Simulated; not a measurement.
# ScCl: the cost of one run

Program: an electronic-structure code. Level of theory: DFT PBE+D3(BJ), scalar-relativistic, plane waves, PAW. These are calculated values, not measurements.

## 1. Starting point

Symmetry: R-3m, No. 166, trigonal system. The conventional cell has a = 3.461 Å, b = 3.461 Å, c = 26.377 Å, α = 90.00°, β = 90.00°, γ = 120.00°. Around Sc (site symmetry 3m) lie 3 Cl at 2.57 Å. Cl (site symmetry 3m) is surrounded by 3 Sc at 2.57 Å.

As a file:

```cif
data_structure
_symmetry_space_group_name_H-M 'R-3m:H'
_symmetry_Int_Tables_number 166
_cell_length_a 3.4615
_cell_length_b 3.4615
_cell_length_c 26.3773
_cell_angle_alpha 90.000
_cell_angle_beta 90.000
_cell_angle_gamma 120.000
_cell_volume 273.70
loop_
_atom_site_label
_atom_site_type_symbol
_atom_site_symmetry_multiplicity
_atom_site_Wyckoff_symbol
_atom_site_fract_x
_atom_site_fract_y
_atom_site_fract_z
_atom_site_occupancy
Sc1 Sc 6 c 0.33333 0.66667 0.88118 1
Cl1 Cl 6 c 0.66667 0.33333 0.72432 1
```

This cell was relaxed beforehand with the same method: volume 22.81 Å³/atom, gap on the mesh none (metal).

## 2. The cell scaled to 0.97 of its volume

The input, input.yaml:

```yaml
crystal:
  lattice:
    - [1.7132500685, 0.9891453882, 8.7036035992]
    - [-1.7132500685, 0.9891453882, 8.7036035992]
    - [0.0, -1.9782907765, 8.7036035992]
  atoms:
    - { symbol: Sc, position: [0.214514332, 0.214514332, 0.214514332] }
    - { symbol: Sc, position: [0.785485668, 0.785485668, 0.785485668] }
    - { symbol: Cl, position: [0.3909904573, 0.3909904573, 0.3909904573] }
    - { symbol: Cl, position: [0.6090095427, 0.6090095427, 0.6090095427] }
basis:
  ecutwfc: 420
kpoints:
  mp_grid: { grid: [15, 15, 15] }
hamiltonian:
  xc: pbe
  dispersion: d3bj
scf:
  occupations: { method: gaussian, width: 0.1 }
output:
  forces: true
  stress: true
  eigenvalues: true
relax:
  adjacent_minimum: "off"
  f_tol: 0.01
  max_steps: 30
  cell: { stress_tol: 0.1, fix: [volume] }
```

Launch:

```console
> dft run input.yaml --threads 1 --pin off --max-ram 2560MiB --backend cpu --events-out ev --progress --plain --runs-dir out
```

**Question.** How long does this run take on 1 thread of Arm Neoverse N1, shared host, and how much memory does it need?

About 8.2 min, with a peak of 0.83 GiB.
